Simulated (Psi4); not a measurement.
# TPSS/cc-pV(T+d)Z (density fitting, sweep point 4) run of [SiCl3]+ (SMILES Cl[Si+](Cl)Cl), part 2 of 2

Psi4 1.11.

## (3) The triplet at the same level

File cl3si.py:

```python
import psi4

psi4.set_memory(1600000000)
psi4.set_num_threads(1)
psi4.core.set_output_file('psi4.out', False)

m = psi4.geometry("""
1 3
Cl    -1.556000    -0.622300     0.990900
Si     0.000000    -0.000100    -0.000100
Cl     1.772000    -0.669600     0.449500
Cl    -0.216000     1.292000    -1.440300
symmetry c1
""")

options = {'basis': 'cc-pV(T+d)Z', 'reference': 'uks', 'puream': True, 'scf_type': 'df', 'dft_radial_points': 99, 'dft_spherical_points': 590, 'maxiter': 100}
psi4.set_options(options)

e_tot, wfn = psi4.energy("tpss", return_wfn=True)
print(f'total energy {e_tot:.8f} hartree = {e_tot * 27.211386:.5f} eV')
```

Launch:

```sh
$ python cl3si.py
```

psi4.out:

```text
=> Loading Basis Set <=

    Name: CC-PV(T+D)Z
    Role: ORBITAL
    Keyword: BASIS

         ---------------------------------------------------------
                                   SCF
                              UKS Reference
                        1 Threads,   1525 MiB Core
         ---------------------------------------------------------

  ==> Geometry <==

    Molecular point group: c1
    Full point group: C1

    Geometry (in Angstrom), charge = 1, multiplicity = 3:

       Center              X                  Y                   Z               Mass
    ------------   -----------------  -----------------  -----------------  -----------------
         CL          -1.556000000000    -0.622305261697     0.990894738303    34.968852682000
         SI           0.000000000000    -0.000105261697    -0.000105261697    27.976926534650
         CL           1.772000000000    -0.669605261697     0.449494738303    34.968852682000
         CL          -0.216000000000     1.291994738303    -1.440305261697    34.968852682000

  Running in c1 symmetry.

  Rotational constants: A =      0.08479  B =      0.08479  C =      0.04239 [cm^-1]
  Rotational constants: A =   2542.00612  B =   2541.86940  C =   1270.96888 [MHz]
  Nuclear repulsion =  330.127150927455659

  Charge       = 1
  Multiplicity = 3
  Electrons    = 64
  Nalpha       = 33
  Nbeta        = 31

  ==> Algorithm <==

  SCF Algorithm Type is DF.
  DIIS enabled.
  MOM disabled.
  Fractional occupation disabled.
  Guess Type is SAD.
  Energy threshold   = 1.00e-06
  Density threshold  = 1.00e-06
  Integral threshold = 1.00e-12

  ==> Primary Basis <==

  Basis Set: CC-PV(T+D)Z
    Blend: CC-PV(T+D)Z
    Number of shells: 52
    Number of basis functions: 156
    Number of Cartesian functions: 180
    Spherical Harmonics?: true
    Max angular momentum: 3

  ==> DFT Potential <==

   => LibXC <=

    Version 7.1.2

   => Composite Functional: TPSS <=

    TPSS Meta-GGA XC Functional

    Deriv               =              1
    GGA                 =           TRUE
    Meta                =           TRUE

    Exchange Hybrid     =          FALSE
    MP2 Hybrid          =          FALSE

   => Exchange Functionals <=

    1.0000   XC_MGGA_X_TPSS

   => Correlation Functionals <=

    1.0000   XC_MGGA_C_TPSS

   => LibXC Density Thresholds  <==

    XC_MGGA_C_TPSS:  1.00E-15
    XC_MGGA_X_TPSS:  1.00E-15

   => Molecular Quadrature <=

    Radial Scheme          =       TREUTLER
    Pruning Scheme         =           NONE
    Nuclear Scheme         =       TREUTLER

    Blocking Scheme        =         OCTREE
    BS radius alpha        =              1
    Pruning alpha          =              1
    Radial Points          =             99
    Spherical Points       =            590
    Total Points           =         216835
    Total Blocks           =           1679
    Max Points             =            256
    Max Functions          =            146
    Weights Tolerance      =       1.00E-15

   => Loading Basis Set <=

    Name: (CC-PV(T+D)Z AUX)
    Role: JKFIT
    Keyword: DF_BASIS_SCF

  ==> Integral Setup <==

  DFHelper Memory: AOs need 0.092 GiB; user supplied 0.092 GiB.
  SCF_SUBTYPE=INCORE selected. In-core MEM_DF algorithm will be used.
  Using in-core AOs.

  ==> MemDFJK: Density-Fitted J/K Matrices <==

    J tasked:                   Yes
    K tasked:                    No
    wK tasked:                   No
    Memory [MiB]:                94
    Algorithm:                 Core
    Schwarz Cutoff:           1E-12
    Mask sparsity (%):       2.4244
    Fitting Condition:        1E-10

   => Auxiliary Basis Set <=

  Basis Set: (CC-PV(T+D)Z AUX)
    Blend: CC-PVTZ-JKFIT
    Number of shells: 148
    Number of basis functions: 484
    Number of Cartesian functions: 580
    Spherical Harmonics?: true
    Max angular momentum: 4

  Cached 50.0% of DFT collocation blocks in 0.899 [GiB].

  Minimum eigenvalue in the overlap matrix is 2.9368258554E-03.
  Reciprocal condition number of the overlap matrix is 6.7935903484E-04.
    Using symmetric orthogonalization.

  ==> Pre-Iterations <==

  SCF Guess: Superposition of Atomic Densities via on-the-fly atomic UHF (no occupation information).

   -------------------------
    Irrep   Nso     Nmo
   -------------------------
     A        156     156
   -------------------------
    Total     156     156
   -------------------------

  ==> Iterations <==

                           Total Energy        Delta E     RMS |[F,P]|

   @DF-UKS iter SAD: -1670.58840370710823   -1.67059e+03   0.00000e+00
   @DF-UKS iter   1: -1669.83756794197416    7.50836e-01   2.46167e-03 DIIS/ADIIS
   @DF-UKS iter   2: -1669.79971099700720    3.78569e-02   2.75896e-03 DIIS/ADIIS
   @DF-UKS iter   3: -1669.87977743694273   -8.00664e-02   8.26585e-04 DIIS/ADIIS
   @DF-UKS iter   4: -1669.88591239433435   -6.13496e-03   3.81973e-04 DIIS/ADIIS
   @DF-UKS iter   5: -1669.88731862038640   -1.40623e-03   2.45934e-04 DIIS/ADIIS
   @DF-UKS iter   6: -1669.88828450038500   -9.65880e-04   2.96129e-05 DIIS
   @DF-UKS iter   7: -1669.88827647054313    8.02984e-06   2.99002e-05 DIIS
   @DF-UKS iter   8: -1669.88828523202505   -8.76148e-06   2.17489e-05 DIIS
   @DF-UKS iter   9: -1669.88829491460979   -9.68258e-06   1.90957e-06 DIIS
   @DF-UKS iter  10: -1669.88829493371009   -1.91003e-08   1.36745e-06 DIIS
   @DF-UKS iter  11: -1669.88829496007884   -2.63688e-08   7.56251e-07 DIIS
  Energy and wave function converged.

  ==> Post-Iterations <==

   Electrons on quadrature grid:
      Nalpha   =   33.0000001166 ; deviation = 1.166e-07
      Nbeta    =   31.0000000907 ; deviation = 9.067e-08
      Ntotal   =   64.0000002073 ; deviation = 2.073e-07

   @Spin Contamination Metric:   6.863634928E-03
   @S^2 Expected:                2.000000000E+00
   @S^2 Observed:                2.006863635E+00
   @S   Expected:                1.000000000E+00
   @S   Observed:                1.000000000E+00

    Orbital Energies [Eh]
    ---------------------

    Alpha Occupied:

       1A   -101.301895     2A   -101.301893     3A   -101.301891
       4A    -65.987302     5A     -9.525689     6A     -9.525687
       7A     -9.525686     8A     -7.303768     9A     -7.303766
      10A     -7.303765    11A     -7.302111    12A     -7.302108
      13A     -7.302106    14A     -7.295192    15A     -7.295190
      16A     -7.295189    17A     -5.406608    18A     -3.781801
      19A     -3.781801    20A     -3.781730    21A     -1.067663
      22A     -1.036349    23A     -1.036348    24A     -0.726724
      25A     -0.640334    26A     -0.640333    27A     -0.592002
      28A     -0.580825    29A     -0.580821    30A     -0.555612
      31A     -0.553155    32A     -0.553154    33A     -0.340175

    Alpha Virtual:

      34A     -0.324837    35A     -0.194079    36A     -0.194072
      37A     -0.120231    38A     -0.081262    39A     -0.081261
      40A     -0.053775    41A     -0.053774    42A     -0.034769
      43A     -0.016501    44A     -0.016498    45A      0.015687
      46A      0.076554    47A      0.081962    48A      0.090317
      49A      0.090319    50A      0.101883    51A      0.101884
      52A      0.124292    53A      0.124293    54A      0.129370
      55A      0.164331    56A      0.164334    57A      0.170682
      58A      0.270955    59A      0.275809    60A      0.286351
      61A      0.286362    62A      0.308046    63A      0.332388
      64A      0.356874    65A      0.356886    66A      0.387758
      67A      0.387769    68A      0.610404    69A      0.610411
      70A      0.664501    71A      0.664505    72A      0.666584
      73A      0.666591    74A      0.702913    75A      0.764761
      76A      0.855378    77A      0.855383    78A      0.897280
      79A      0.897285    80A      0.942264    81A      0.957926
      82A      0.966851    83A      0.966867    84A      1.128573
      85A      1.423377    86A      1.442246    87A      1.442250
      88A      1.451817    89A      1.451820    90A      1.466073
      91A      1.491713    92A      1.535278    93A      1.565865
      94A      1.565867    95A      1.582111    96A      1.582117
      97A      1.640400    98A      1.640405    99A      1.670209
     100A      1.757122   101A      1.760305   102A      1.782056
     103A      1.782841   104A      1.782844   105A      1.783511
     106A      1.783513   107A      1.794428   108A      1.836821
     109A      1.836828   110A      1.871246   111A      1.893496
     112A      1.893505   113A      1.926093   114A      1.926107
     115A      1.944612   116A      1.944622   117A      1.948133
     118A      1.948137   119A      1.987099   120A      1.989878
     121A      2.078672   122A      2.243450   123A      2.243484
     124A      2.261289   125A      2.266754   126A      2.266766
     127A      2.375402   128A      2.449845   129A      2.449850
     130A      2.805551   131A      3.009267   132A      3.009300
     133A      3.419394   134A      4.084558   135A      4.084562
     136A      4.457261   137A      4.457272   138A      4.583444
     139A      4.940046   140A      4.940069   141A      5.254423
     142A      7.660164   143A      7.676063   144A      7.676073
     145A      7.678490   146A      7.678492   147A      7.691550
     148A      7.720370   149A      7.770762   150A      7.795571
     151A      7.795575   152A      7.838621   153A      7.838626
     154A      7.869492   155A      7.869492   156A      7.900231

    Beta Occupied:

       1A   -101.299261     2A   -101.299259     3A   -101.299257
       4A    -65.984202     5A     -9.523351     6A     -9.523349
       7A     -9.523348     8A     -7.301008     9A     -7.301005
      10A     -7.301003    11A     -7.297316    12A     -7.297314
      13A     -7.297313    14A     -7.292447    15A     -7.292445
      16A     -7.292444    17A     -5.403147    18A     -3.779823
      19A     -3.779823    20A     -3.771761    21A     -1.052509
      22A     -1.021084    23A     -1.021084    24A     -0.707755
      25A     -0.630486    26A     -0.630485    27A     -0.572442
      28A     -0.555206    29A     -0.555203    30A     -0.541638
      31A     -0.541638

    Beta Virtual:

      32A     -0.523535    33A     -0.280896    34A     -0.278072
      35A     -0.176540    36A     -0.176533    37A     -0.110446
      38A     -0.057864    39A     -0.057864    40A     -0.048241
      41A     -0.048240    42A     -0.011329    43A     -0.005710
      44A     -0.005708    45A      0.031854    46A      0.087879
      47A      0.097258    48A      0.102752    49A      0.102754
      50A      0.116539    51A      0.116542    52A      0.139967
      53A      0.139968    54A      0.149846    55A      0.175518
      56A      0.175522    57A      0.194056    58A      0.284818
      59A      0.303231    60A      0.304286    61A      0.304298
      62A      0.327133    63A      0.354561    64A      0.368352
      65A      0.368365    66A      0.410769    67A      0.410779
      68A      0.626856    69A      0.626862    70A      0.677785
      71A      0.677790    72A      0.694265    73A      0.694266
      74A      0.724717    75A      0.793024    76A      0.890619
      77A      0.890625    78A      0.912365    79A      0.912369
      80A      0.972548    81A      0.987407    82A      0.990824
      83A      0.990839    84A      1.144444    85A      1.439931
      86A      1.457016    87A      1.457021    88A      1.468279
      89A      1.468282    90A      1.483182    91A      1.505564
      92A      1.543282    93A      1.577197    94A      1.577198
      95A      1.592459    96A      1.592465    97A      1.655272
      98A      1.655276    99A      1.682152   100A      1.778064
     101A      1.779667   102A      1.804377   103A      1.804414
     104A      1.804415   105A      1.804904   106A      1.804907
     107A      1.817844   108A      1.852890   109A      1.852896
     110A      1.880844   111A      1.908884   112A      1.908893
     113A      1.945385   114A      1.945399   115A      1.958792
     116A      1.958796   117A      1.960270   118A      1.960279
     119A      1.998075   120A      2.005393   121A      2.096980
     122A      2.259736   123A      2.259768   124A      2.274473
     125A      2.287900   126A      2.287911   127A      2.394199
     128A      2.463980   129A      2.463985   130A      2.827878
     131A      3.021231   132A      3.021265   133A      3.438570
     134A      4.099378   135A      4.099382   136A      4.466326
     137A      4.466337   138A      4.593601   139A      4.955151
     140A      4.955173   141A      5.274166   142A      7.667565
     143A      7.683186   144A      7.683196   145A      7.686174
     146A      7.686176   147A      7.699422   148A      7.726662
     149A      7.774757   150A      7.800043   151A      7.800047
     152A      7.842879   153A      7.842884   154A      7.876009
     155A      7.876010   156A      7.904967

    Final Occupation by Irrep:
              A
    DOCC [    31 ]
    SOCC [     2 ]
    NA   [    33 ]
    NB   [    31 ]

  @DF-UKS Final Energy: -1669.88829496007884

   => Energetics <=

    Nuclear Repulsion Energy =            330.1271509274556593
    One-Electron Energy =               -2949.7276268753284967
    Two-Electron Energy =                1055.2192215324662357
    DFT Exchange-Correlation Energy =    -105.5070405446721367
    Empirical Dispersion Energy =           0.0000000000000000
    VV10 Nonlocal Energy =                  0.0000000000000000
    Total Energy =                      -1669.8882949600788379

  UHF NO Occupations:
  HONO-2 :   31  A 1.9981678
  HONO-1 :   32  A 1.0000000
  HONO-0 :   33  A 1.0000000
  LUNO+0 :   34  A 0.0018322
  LUNO+1 :   35  A 0.0003310
  LUNO+2 :   36  A 0.0003310
  LUNO+3 :   37  A 0.0003292

Computation Completed

Properties will be evaluated at   0.000000,   0.000000,   0.000000 [a0]

Properties computed using the SCF density matrix

 Multipole Moments:

 ------------------------------------------------------------------------------------
     Multipole            Electronic (a.u.)      Nuclear  (a.u.)        Total (a.u.)
 ------------------------------------------------------------------------------------

 L = 1.  Multiply by 2.5417464519 to convert [e a0] to [Debye]
 Dipole X            :          0.0001267            0.0000000            0.0001267
 Dipole Y            :          0.0008324           -0.0000794            0.0007530
 Dipole Z            :          0.0007522           -0.0000794            0.0006728
 Magnitude           :                                                    0.0010177

 ------------------------------------------------------------------------------------

	total time  =        128 seconds =       2.13 minutes
```

Standard output:

```text
total energy -1669.88829496 hartree = -45439.97497 eV
```

Run time: 2.2 min. Hardware: 1 thread of AMD EPYC 7R43 (Zen 3), shared host; peak memory 1.3 GiB.

## (4) Results

This closing draws on all 2 parts.

Level: TPSS/cc-pV(T+d)Z (density fitting, sweep point 4).

| quantity | value |
| --- | --- |
| singlet: total energy | -1670.07225 Eh |
| singlet: HOMO energy | -14.17 eV |
| singlet: LUMO energy | -9.01 eV |
| singlet: HOMO–LUMO gap | 5.16 eV |
| triplet: total energy | -1669.88829 Eh |
| triplet: HOMO energy (highest over α and β) | -9.26 eV |
| triplet: ⟨S²⟩ | 2.007 |
| vertical energy of the triplet above the singlet | 5.006 eV |

In words: At this shape the triplet lies 5.01 eV (483 kJ/mol) above the singlet.
